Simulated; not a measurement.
# Ni2Te: a trial structure relaxed

Where does Ni2Te go from the start given, CaC2 type (I4/mmm, No. 139)?

Program: an electronic-structure code. Level of theory: DFT PBE, scalar-relativistic, plane waves, PAW. These are calculated values, not measurements.

### Step 1. Starting point

It takes space group I4/mmm (No. 139, tetragonal). The conventional cell has a = 4.066 Å, b = 4.066 Å, c = 6.669 Å, α = 90.00°, β = 90.00°, γ = 90.00°. Ni (site symmetry 4mm) is surrounded by 1 Ni at 1.24 Å. Te (site symmetry 4/mmm) has 10 Ni at 2.71 to 2.94 Å as nearest neighbours.

As a file:

```cif
data_structure
_symmetry_space_group_name_H-M 'I4/mmm'
_symmetry_Int_Tables_number 139
_cell_length_a 4.0662
_cell_length_b 4.0662
_cell_length_c 6.6690
_cell_angle_alpha 90.000
_cell_angle_beta 90.000
_cell_angle_gamma 90.000
_cell_volume 110.27
loop_
_atom_site_label
_atom_site_type_symbol
_atom_site_symmetry_multiplicity
_atom_site_Wyckoff_symbol
_atom_site_fract_x
_atom_site_fract_y
_atom_site_fract_z
_atom_site_occupancy
Ni1 Ni 4 e 0.50000 0.50000 0.09300 1
Te1 Te 2 a 0.00000 0.00000 0.00000 1
```

### Step 2. Probe: one point at the start

File input.yaml:

```yaml
crystal:
  lattice:
    - [-2.0331128734, 2.0331128734, 3.3345141728]
    - [2.0331128734, -2.0331128734, 3.3345141728]
    - [2.0331128734, 2.0331128734, -3.3345141728]
  atoms:
    - { symbol: Ni, position: [0.593, 0.593, 0.0], spin: 2.0 }
    - { symbol: Ni, position: [0.407, 0.407, 0.0], spin: 2.0 }
    - { symbol: Te, position: [0.0, 0.0, 0.0] }
basis:
  ecutwfc: 420
kpoints:
  mp_grid: { grid: [6, 6, 6] }
hamiltonian:
  xc: pbe
scf:
  occupations: { method: gaussian, width: 0.1 }
  lower_state_search: "off"
output:
  forces: true
  stress: true
  eigenvalues: true
  populations: true
magnetization:
  spin_polarized: true
```

Started as:

```sh
$ dft run input.yaml --threads 1 --pin off --max-ram 2560MiB --backend cpu --events-out ev --progress --plain --runs-dir out
```

What it wrote, cut to the lines that bear on the results:

```text
Warning: RAYON_NUM_THREADS=1 ignored (pool sized by the plan → 1); use --threads N
[...]
Pseudopotentials: kind: paw
Pseudopotential: Ni, paw, valence charge 18, recommended cutoff 420 eV (normal), Ni.paw
Pseudopotential: Te, paw, valence charge 16, recommended cutoff 420 eV (normal), Te.paw
Functional definition: PBE
[...]
Crystal: 3 atoms, lattice volume = 55.133 Å³
Basis set: ecut = 420 eV, 1079 PW (Γ), exchange–correlation on 60×60×60 points (8 copies of the dense FFT grid, shifted against one another)
Bands: 34, of which v1, the nominal top of the filled ones, is band 26 counted from 1 (25 counted from 0)
Symmetry: 16 space group operations
Space group: I4/mmm (ITA 139), of the structure as read, at distance tolerance 3.8e-5 Å
Magnetic group: BNS 139.531 (UNI 1191), of the structure as read, at distance tolerance 3.8e-5 Å
k-points: 30 of 216
[...]
Starting moments: Σ|m| = 4 μB on 2 of 3 sites
[...]
SCF iter   1: F=—  HF=-18645.214074 eV  |F-HF|=—  |Δ(HF+E_count)|=         —  Δρ=3.60e-1 (↑5.40e-2 ↓3.60e-1)  dr2=6.85e1  dr2_m=1.41e1  M=0.284 μB ∫|m|=0.347 μB  β_m=0.30  ethr=3.10e-3  ⟨swp⟩=6.0  Hψ=9419  notcnv=0  defer=2
[...]
spin=Collinear: Kerker preconditioning applied to the charge; magnetization (m = ρ↑ − ρ↓) channel mixes plain (no charge-response kernel on spin).
[...]
SCF iter  12: F=-18638.114875 eV  HF=-18638.114875 eV  |F-HF|=5.97e-10  |Δ(HF+E_count)|=   2.03e-8  Δρ=1.43e-6 (↑1.43e-6 ↓1.39e-6)  dr2=3.35e-9  dr2_m=2.48e-10  M=1.950 μB ∫|m|=1.970 μB  ethr=5.77e-11  ⟨swp⟩=2.8  Hψ=6870  notcnv=0
[...]
SCF converged after 12 iterations
an eigenvalue changed by more than its tolerance at an iteration that met the thresholds in force, so the SCF went on 1 time: the last check found none over its tolerance
Magnetization: 1.9503 μB (26.9751 up, 25.0249 down)
Absolute magnetization: 1.9793 μB (∫|ρ↑−ρ↓|, with the PAW one-centre terms)
Spin contamination: 0.0284 ħ² per cell (⟨S²⟩ above its minimum at these occupations)
Per-site moments (μB) at R_I (Å): [(0.6542726833644356, 0.51168119981616), (0.6542726833644357, 0.51168119981616), (0.02271339187864575, 1.11964649637192)]
Free energy (F): -18638.114875 eV
[...]
E sigma→0 (E₀):  -18638.109903 eV
Entropy (-TS):   -0.009945 eV (-3.315 meV/atom)
Fermi energy:    13.058681 eV
[...]
--- Forces (eV/Å), atoms counted from 1 ---
  atom   1  Ni    -0.00000000     0.00000000    79.69236714
  atom   2  Ni    -0.00000000     0.00000000   -79.69236714
  atom   3  Te    -0.00000000    -0.00000000     0.00000000
[...]
--- Stress (GPa, compression-positive) ---
       -0.299755       0.000000       0.000000
        0.000000      -0.299755      -0.000000
        0.000000      -0.000000     286.046777
  P = ⅓ Tr σ = 95.1491 GPa (951.491 kbar)
--- Band table (eV; the first three rows and the last of 60) ---
[...]
--- Löwdin populations: 3 sites ---
  site symbol       q [e]    m [muB]
     0     Ni     17.5048     0.9462
     1     Ni     17.5048     0.9462
     2     Te     16.5693     0.0466
  spilling = 0.008098 (of n_electrons = 52.000000)
```

Run time: 10 s. Hardware: 1 thread of Arm Neoverse V2, shared host; peak memory 0.39 GiB.

Per atom:

```
atom  moment in the atom's sphere (μB)  Löwdin electrons
 Ni1                              0.65             17.50
 Ni2                              0.65             17.50
 Te3                              0.02             16.57
```

The Löwdin counts miss 0.42 of the 52 electrons, which the atomic orbitals do not span, so they are no charges.

From the probe: pressure 95.1 GPa, largest force 79.69 eV/Å, gap on this mesh none (metal). Stress or forces are large, so a loose relaxation on a coarse mesh comes first.

### Step 3. A loose first relaxation

input.yaml, as its differences from that of step 2:

```diff
@@ -6,4 +6,4 @@
   atoms:
-    - { symbol: Ni, position: [0.593, 0.593, 0.0], spin: 2.0 }
-    - { symbol: Ni, position: [0.407, 0.407, 0.0], spin: 2.0 }
+    - { symbol: Ni, position: [0.593, 0.593, 0.0], spin: 0.72 }
+    - { symbol: Ni, position: [0.407, 0.407, 0.0], spin: 0.72 }
     - { symbol: Te, position: [0.0, 0.0, 0.0] }
@@ -25 +25,6 @@
   spin_polarized: true
+relax:
+  adjacent_minimum: "off"
+  f_tol: 0.04
+  max_steps: 70
+  cell: { stress_tol: 0.4 }
```

Started as:

```sh
$ dft run input.yaml --threads 1 --pin off --max-ram 2560MiB --backend cpu --events-out ev --progress --plain --runs-dir out
```

What it wrote:

```text
Warning: RAYON_NUM_THREADS=1 ignored (pool sized by the plan → 1); use --threads N
Engine: dft, aarch64-unknown-linux-gnu
[... 4 set-up lines as earlier in the session ...]
  parameter kappa = 0.804
  parameter beta = 0.06672455060314922
  exchange = pbe_x(kappa = kappa, mu = beta*pi^2/3)
  correlation = pbe_c(beta = beta)
Crystal: 3 atoms, lattice volume = 55.133 Å³
Basis set: ecut = 420 eV, 1079 PW (Γ), exchange–correlation on 60×60×60 points (8 copies of the dense FFT grid, shifted against one another)
Bands: 33, of which v1, the nominal top of the filled ones, is band 26 counted from 1 (25 counted from 0)
[... 2 set-up lines as earlier in the session ...]
Magnetic group: BNS 139.531 (UNI 1191), of the structure as read, at distance tolerance 3.8e-5 Å
k-points: 30 of 216
Non-local potential: Ni, projectors of the file, l = 0: 3, l = 1: 2, l = 2: 3, l = 3: 1
Non-local potential: Te, projectors of the file, l = 0: 2, l = 1: 2, l = 2: 2, l = 3: 2
PAW form: soft (Blöchl's): semilocal exchange-correlation on the pseudo side does not see the compensation charge
PAW one-centre angular grid: Ni, 590 points (default); XC on 64 Gauss nodes
PAW one-centre angular grid: Te, 590 points (default); XC on 64 Gauss nodes
Initial density: superposition of atomic densities (chi_scale 0.1, normalization cell)
Starting moments: Σ|m| = 1.44 μB on 2 of 3 sites
Initial wavefunctions: pseudopotential atomic-orbital guess
Functional: x = pbe(κ = 0.804, μ = 0.2195149727645171), c = pbe(β = 0.06672455060314922)
SCF iter   1: F=—  HF=-18646.842235 eV  |F-HF|=—  |Δ(HF+E_count)|=         —  Δρ=2.56e-1 (↑1.43e-1 ↓2.56e-1)  dr2=7.08e1  dr2_m=1.74e0  M=0.111 μB ∫|m|=0.135 μB  β_m=0.30  ethr=3.10e-3  ⟨swp⟩=5.3  Hψ=9077  notcnv=0  defer=10
preconditioner: auto → Kerker (q_TF=auto, 2.702 Å⁻¹)  [metal: Δε(μ)=0.065 eV  Ē_g=11.908 eV  σ=0.100 eV  W_gap=0.35  n_scr=14 (ndim 8)  ℏωp=25.5 eV  f_vac=0.002  D(μ)=1.73/eV (n_scr^D=14)]
spin=Collinear: Kerker preconditioning applied to the charge; magnetization (m = ρ↑ − ρ↓) channel mixes plain (no charge-response kernel on spin).
SCF iter   2: F=—  HF=-18639.135424 eV  |F-HF|=—  |Δ(HF+E_count)|=    7.71e0  Δρ=6.06e-2 (↑5.62e-2 ↓6.06e-2)  dr2=2.61e0  dr2_m=6.79e-2  M=0.857 μB ∫|m|=0.862 μB  β_m=0.30  ethr=3.10e-3  ⟨swp⟩=4.0  Hψ=5621  notcnv=0  defer=116
SCF iter   3: F=—  HF=-18638.299731 eV  |F-HF|=—  |Δ(HF+E_count)|=   8.36e-1  Δρ=3.52e-2 (↑3.52e-2 ↓3.28e-2)  dr2=1.51e0  dr2_m=1.94e-1  M=1.241 μB ∫|m|=1.244 μB  β_m=1.00  ethr=3.10e-3  ⟨swp⟩=2.8  Hψ=4105  notcnv=0  defer=93
SCF iter   4: F=—  HF=-18637.876729 eV  |F-HF|=—  |Δ(HF+E_count)|=   4.23e-1  Δρ=1.88e-2 (↑1.18e-2 ↓1.88e-2)  dr2=5.35e-2  dr2_m=1.06e-1  M=1.543 μB ∫|m|=1.548 μB  β_m=1.00  ethr=2.90e-3  ⟨swp⟩=3.0  Hψ=2916  notcnv=0  defer=95
SCF iter   5: F=—  HF=-18637.917326 eV  |F-HF|=—  |Δ(HF+E_count)|=   4.06e-2  Δρ=1.28e-2 (↑4.96e-3 ↓1.28e-2)  dr2=7.43e-2  dr2_m=2.04e-2  M=1.680 μB ∫|m|=1.687 μB  β_m=1.00  ethr=1.03e-4  ⟨swp⟩=2.0  Hψ=3762  notcnv=0  defer=95
SCF iter   6: F=—  HF=-18637.981809 eV  |F-HF|=—  |Δ(HF+E_count)|=   6.45e-2  Δρ=4.54e-3 (↑2.28e-3 ↓4.54e-3)  dr2=6.62e-3  dr2_m=4.42e-3  M=1.739 μB ∫|m|=1.749 μB  β_m=0.30  ethr=1.03e-4  ⟨swp⟩=2.0  Hψ=3770  notcnv=0  defer=95
Mixer restart at iter 6: flushing history
spin-set hold released at iteration 6 (site moments contracting): the magnetisation degrees of freedom join the quasi-Newton model from the next iteration; the mixer history was flushed
SCF iter   7: F=—  HF=-18638.040580 eV  |F-HF|=—  |Δ(HF+E_count)|=   5.88e-2  Δρ=5.45e-3 (↑5.45e-3 ↓3.89e-3)  dr2=2.53e-3  dr2_m=1.02e-2  M=1.787 μB ∫|m|=1.798 μB  β_m=0.65  ethr=1.27e-5  ⟨swp⟩=2.3  Hψ=3434  notcnv=0  defer=95
SCF iter   8: F=—  HF=-18638.121704 eV  |F-HF|=—  |Δ(HF+E_count)|=   8.11e-2  Δρ=1.08e-2 (↑1.88e-3 ↓1.08e-2)  dr2=5.52e-2  dr2_m=1.18e-2  M=1.912 μB ∫|m|=1.928 μB  β_m=0.67  ethr=4.86e-6  ⟨swp⟩=2.9  Hψ=4725  notcnv=0  defer=95
SCF iter   9: F=—  HF=-18638.114431 eV  |F-HF|=—  |Δ(HF+E_count)|=   7.27e-3  Δρ=3.29e-3 (↑3.29e-3 ↓1.48e-3)  dr2=9.07e-3  dr2_m=4.40e-4  M=1.950 μB ∫|m|=1.968 μB  β_m=0.67  ethr=4.86e-6  ⟨swp⟩=2.8  Hψ=4395  notcnv=0  defer=101
SCF iter  10: F=—  HF=-18638.114769 eV  |F-HF|=—  |Δ(HF+E_count)|=   3.38e-4  Δρ=9.86e-4 (↑9.86e-4 ↓6.34e-4)  dr2=2.69e-4  dr2_m=3.09e-4  M=1.947 μB ∫|m|=1.965 μB  β_m=0.83  ethr=4.86e-6  ⟨swp⟩=2.0  Hψ=3393  notcnv=0  defer=101
SCF iter  11: F=—  HF=-18638.114872 eV  |F-HF|=—  |Δ(HF+E_count)|=   1.03e-4  Δρ=1.77e-4 (↑1.77e-4 ↓1.15e-4)  dr2=3.76e-5  dr2_m=1.71e-6  M=1.952 μB ∫|m|=1.971 μB  β_m=0.85  ethr=5.18e-7  ⟨swp⟩=2.0  Hψ=2974  notcnv=0  defer=100
SCF iter  12: F=—  HF=-18638.114873 eV  |F-HF|=—  |Δ(HF+E_count)|=   1.18e-6  Δρ=1.26e-4 (↑5.03e-5 ↓1.26e-4)  dr2=7.56e-6  dr2_m=3.19e-6  M=1.951 μB ∫|m|=1.970 μB  β_m=0.93  ethr=7.24e-8  ⟨swp⟩=2.1  Hψ=2680  notcnv=0  defer=100
SCF iter  13: F=—  HF=-18638.114875 eV  |F-HF|=—  |Δ(HF+E_count)|=   2.41e-6  Δρ=5.62e-5 (↑3.51e-5 ↓5.62e-5)  dr2=3.88e-6  dr2_m=7.55e-8  M=1.950 μB ∫|m|=1.970 μB  β_m=0.84  ethr=1.45e-8  ⟨swp⟩=1.9  Hψ=2544  notcnv=0  defer=100
iter 14 did not close the SCF: its close was put off for a magnetic moment that had not settled (scf_convergence_deferred on its scf_iter line)
SCF iter  14: F=-18638.114875 eV  HF=-18638.114875 eV  |F-HF|=2.75e-8  |Δ(HF+E_count)|=   2.90e-7  Δρ=9.19e-6 (↑9.19e-6 ↓4.75e-6)  dr2=4.67e-8  dr2_m=1.45e-8  M=1.950 μB ∫|m|=1.970 μB  β_m=0.92  ethr=1.92e-10  ⟨swp⟩=10.9  Hψ=11437  notcnv=0
SCF iter  15: F=-18638.114875 eV  HF=-18638.114875 eV  |F-HF|=7.13e-10  |Δ(HF+E_count)|=   3.62e-8  Δρ=2.95e-6 (↑9.23e-7 ↓2.95e-6)  dr2=3.91e-9  dr2_m=1.19e-9  M=1.950 μB ∫|m|=1.970 μB  ethr=8.97e-11  ⟨swp⟩=3.0  Hψ=6628  notcnv=0
SCF 1 converged in 15 iterations: F = -18638.114875 eV  dr2 = 3.91e-9
relax step   1: F+E_penalty+E_count = -18638.11487521 eV  Δ(F+E_penalty+E_count) = +0.000e0 eV  max|allowed force component| = 7.969e1 eV/Å  Δτ_max = 0.0000 Å  P = +95.149 GPa  Ω = 55.133 Å³  (15 SCF iters, dr2 threshold 1.00e-7 eV, accepted)
[... from here on, the SCF cycles and remarks between the steps are left out ...]
relax step   2: F+E_penalty+E_count = -18652.89626577 eV  Δ(F+E_penalty+E_count) = -1.478e1 eV  max|allowed force component| = 2.237e1 eV/Å  Δτ_max = 0.1527 Å  P = +34.972 GPa  Ω = 56.263 Å³  energy of the carried Pulay correction = -4.382e-2 eV  (10 SCF iters, dr2 threshold 3.00e-7 eV, accepted)
relax step   3: F+E_penalty+E_count = -18655.56891245 eV  Δ(F+E_penalty+E_count) = -2.673e0 eV  max|allowed force component| = 1.217e1 eV/Å  Δτ_max = 0.0402 Å  P = +16.297 GPa  Ω = 58.634 Å³  energy of the carried Pulay correction = -1.312e-1 eV  (11 SCF iters, dr2 threshold 3.00e-7 eV, accepted)
relax step   4: F+E_penalty+E_count = -18657.55558687 eV  Δ(F+E_penalty+E_count) = -1.987e0 eV  max|allowed force component| = 5.590e0 eV/Å  Δτ_max = 0.0716 Å  P = +4.271 GPa  Ω = 54.883 Å³  energy of the carried Pulay correction = +9.925e-3 eV  (22 SCF iters, dr2 threshold 3.00e-7 eV, accepted)
relax step   5: F+E_penalty+E_count = -18658.61898397 eV  Δ(F+E_penalty+E_count) = -1.063e0 eV  max|allowed force component| = 2.846e0 eV/Å  Δτ_max = 0.0791 Å  P = +3.518 GPa  Ω = 49.735 Å³  energy of the carried Pulay correction = +2.321e-1 eV  (12 SCF iters, dr2 threshold 3.00e-7 eV, accepted)
relax step   6: F+E_penalty+E_count = -18658.76602826 eV  Δ(F+E_penalty+E_count) = -1.470e-1 eV  max|allowed force component| = 7.655e-1 eV/Å  Δτ_max = 0.0798 Å  P = -5.839 GPa  Ω = 52.710 Å³  energy of the carried Pulay correction = +9.929e-2 eV  (13 SCF iters, dr2 threshold 3.00e-7 eV, accepted)
relax step   7: F+E_penalty+E_count = -18659.11761962 eV  Δ(F+E_penalty+E_count) = -3.516e-1 eV  max|allowed force component| = 4.027e-1 eV/Å  Δτ_max = 0.0459 Å  P = -0.354 GPa  Ω = 48.294 Å³  energy of the carried Pulay correction = +3.013e-1 eV  (11 SCF iters, dr2 threshold 3.00e-7 eV, accepted)
relax step   8: F+E_penalty+E_count = -18659.13695672 eV  Δ(F+E_penalty+E_count) = -1.934e-2 eV  max|allowed force component| = 1.883e-2 eV/Å  Δτ_max = 0.0359 Å  P = -0.177 GPa  Ω = 48.264 Å³  energy of the carried Pulay correction = +3.027e-1 eV  (9 SCF iters, dr2 threshold 3.00e-7 eV, accepted)
relax step   9: F+E_penalty+E_count = -18659.13934757 eV  Δ(F+E_penalty+E_count) = -2.391e-3 eV  max|allowed force component| = 2.483e-2 eV/Å  Δτ_max = 0.0000 Å  P = -7.793 GPa  Ω = 48.264 Å³  stress off target by 8.22e0 GPa  SCF on the basis re-selected at this cell (its energy is not comparable with the rows above)  (7 SCF iters)
relax step  10: F+E_penalty+E_count = -18659.25038769 eV  Δ(F+E_penalty+E_count) = -1.110e-1 eV  max|allowed force component| = 2.492e-2 eV/Å  Δτ_max = 0.0089 Å  P = +0.448 GPa  Ω = 44.173 Å³  energy of the carried Pulay correction = +1.138e-3 eV  (9 SCF iters, dr2 threshold 3.00e-7 eV, accepted)
relax step  11: F+E_penalty+E_count = -18659.25066117 eV  Δ(F+E_penalty+E_count) = -2.735e-4 eV  max|allowed force component| = 1.880e-3 eV/Å  Δτ_max = 0.0024 Å  P = -0.049 GPa  Ω = 44.362 Å³  energy of the carried Pulay correction = +1.092e-3 eV  (7 SCF iters, dr2 threshold 3.00e-7 eV, accepted)
relax step  12: F+E_penalty+E_count = -18659.24889492 eV  Δ(F+E_penalty+E_count) = +1.766e-3 eV  max|allowed force component| = 2.259e-3 eV/Å  Δτ_max = 0.0000 Å  P = -0.002 GPa  Ω = 44.362 Å³  stress off target by 2.46e-3 GPa  SCF on the basis re-selected at this cell (its energy is not comparable with the rows above)  (7 SCF iters)
basis re-selected at this cell: Δ(F+E_penalty+E_count) = +1.766e-3 eV, ΔP = +0.047 GPa vs the last step (what re-selecting the basis moved, of the pressure what is left beyond the Pulay correction that the steps carried, after the strain that the cell walked since its last selection, with what the two solves' SCF thresholds leave and, on support functions, any second-order correction that the steps lacked; it is no measure of the basis error at this ecutwfc). The dense FFT grid was sized anew with the basis: this SCF ran on 30×30×30 points, the steps before it on 32×32×32, so part of this shift can come from that change (see relax.cell in the input reference). This SCF's stress stands 2.46e-3 GPa from its target on what of the cell is left free (relax.cell.stress_tol is 4.00e-1 GPa) and its largest allowed force component is 2.26e-3 eV/Å (relax.f_tol is 4.00e-2 eV/Å): within both
SCF converged after 7 iterations
Magnetization: -0.0000 μB (26.0000 up, 26.0000 down)
Absolute magnetization: 0.0000 μB (∫|ρ↑−ρ↓|, with the PAW one-centre terms)
Spin contamination: 0.0000 ħ² per cell (⟨S²⟩ above its minimum at these occupations)
Per-site moments (μB) at R_I (Å): [(-3.398157877973556e-8, 1.0248182136047743), (-3.398157885664019e-8, 1.0248182136047728), (3.160622806439097e-9, 1.0248182136047728)]
Free energy (F): -18659.248895 eV
Harris-Foulkes:  -18659.248895 eV  (|F-HF|=2.18e-11)
Internal energy: -18659.240263 eV  (E = F + TS)
E sigma→0 (E₀):  -18659.244579 eV
Entropy (-TS):   -0.008632 eV (-2.877 meV/atom)
Fermi energy:    17.041844 eV
--- Per-component energies (eV) ---
  E_band       = -750.082509
  E_kinetic    = 752.820002
  E_local      = -8410.526471  (includes V_loc(G=0)·N_el)
  E_nonlocal   = 976.689077
  E_hartree    = 3856.114388
  E_xc         = -293.744498
  E_vxc        = -322.856594  (∫ρ·V_xc dr)
  E_paw        = -7937.236240  (= ΣΔE_a)
  E_vpaw       = -1458.437606  (= ΣTr[D̂ρ^β])
  E_aug_tail   = 0.000825  (compensation charges beyond the density's cutoff)
  E_ewald      = -7603.357347
  E_smearing   = -0.008632  (= −TS)
  E_closure    = -0.000000  (closes the sum)
  Σ components = -18659.248895   (vs F -18659.248895, Δ=0.00e0)
--- Forces (eV/Å), atoms counted from 1 ---
  atom   1  Ni     0.00000000     0.00000000     0.00225890
  atom   2  Ni    -0.00000000     0.00000000    -0.00225890
  atom   3  Te     0.00000000     0.00000000     0.00000000
  max |Σ_I F_I| component: 1.39e-17 eV/Å
--- Stress (GPa, compression-positive) ---
       -0.002225       0.000000       0.000000
        0.000000      -0.002225      -0.000000
       -0.000000      -0.000000      -0.002459
  P = ⅓ Tr σ = -0.0023 GPa (-0.023 kbar)
--- Band table (eV; the first three rows and the last of 60) ---
  k-point 0 ↑: bands = ["-85.8529", "-85.8419", "-46.3936", "-46.3374", "-46.2431", "-46.2431", "-46.2157", "-46.2157", "-20.9790", "-20.9470", "-20.9202", "-20.9057", "-20.9057", "2.5297", "11.7025", "13.7207", "13.7207", "14.4167", "14.5730", "14.9558", "15.5219", "15.5219", "15.5510", "16.2878", "17.2304", "18.4252", "18.8223", "18.8223", "20.3921", "22.7161", "22.7161", "23.0804", "24.6479"]
[... 3 lines left out ...]
--- Relaxed structure (10 steps of the walk, 10 accepted, 2 SCFs on fresh bases) ---
  F+E_penalty+E_count = -18659.24889492 eV   max|allowed force component| = 2.259e-3 eV/Å   (the final SCF, on the basis selected at the relaxed cell)
  cell:  # Å, volume = 44.3621 Å³
    - [-1.7171297445782943, 1.7171297445782943, 3.761367123544655]
    - [1.7171297445782943, -1.7171297445782943, 3.761367123544655]
    - [1.7171297445782943, 1.7171297445782943, -3.761367123544655]
  atoms:
    - { symbol: Ni, position: [0.6697467026010797, 0.6697467026010797, -3.0085641228880675e-34] }
    - { symbol: Ni, position: [0.3302532973989198, 0.3302532973989198, -3.5245277444512993e-34] }
    - { symbol: Te, position: [1.0404654987686887e-18, 1.0404654987686895e-18, 7.573317188347538e-34] }
--- Löwdin populations: 3 sites ---
  site symbol       q [e]    m [muB]
     0     Ni     17.7275    -0.0000
     1     Ni     17.7275    -0.0000
     2     Te     15.9466     0.0000
  spilling = 0.011508 (of n_electrons = 52.000000)
```

It took 1.8 min on 1 thread of Arm Neoverse V2, shared host; peak memory 0.4 GiB.

The steps of the relaxation:

| step | E - E(step 1) (eV/cell) | largest force component (eV/Å) | pressure (GPa) | volume (Å³) |
| --- | --- | --- | --- | --- |
| 1 | 0.0000 | 79.6924 | 95.15 | 55.13 |
| 2 | -14.7814 | 22.3660 | 34.97 | 56.26 |
| 3 | -17.4540 | 12.1665 | 16.30 | 58.63 |
| 4 | -19.4407 | 5.5898 | 4.27 | 54.88 |
| 5 | -20.5041 | 2.8465 | 3.52 | 49.73 |
| 6 | -20.6512 | 0.7655 | -5.84 | 52.71 |
| 7 | -21.0027 | 0.4027 | -0.35 | 48.29 |
| 8 | -21.0221 | 0.0188 | -0.18 | 48.26 |
| 9 | -21.0245 | 0.0248 | -7.79 | 48.26 |
| 10 | -21.1355 | 0.0249 | 0.45 | 44.17 |
| 11 | -21.1358 | 0.0019 | -0.05 | 44.36 |
| 12 | -21.1340 | 0.0023 | 0.00 | 44.36 |

Step 1 is the start. Steps 9, 12 each repeat the geometry before them on a plane-wave basis chosen anew, so the energy can jump there without any move.

Lengths and angles in the start's conventional setting:

|  | before | after | change |
| --- | --- | --- | --- |
| a (Å) | 4.066 | 3.434 | -15.5 % |
| b (Å) | 4.066 | 3.434 | -15.5 % |
| c (Å) | 6.669 | 7.523 | +12.8 % |
| volume (Å³/atom) | 18.38 | 14.79 | -19.5 % |
| shortest distance (Å) | 1.240 | 2.484 | +100.3 % |
| space group (0.01 Å) | I4/mmm | I4/mmm | same |

Forces and stress were held to the start's 16 operations: a distortion of lower symmetry was not tested.

By site:

```
atom  Löwdin electrons
 Ni1             17.73
 Ni2             17.73
 Te3             15.95
```

The Löwdin counts miss 0.60 of the 52 electrons, which the atomic orbitals do not span, so they are no charges.

(Continued in part 2 of 2.)
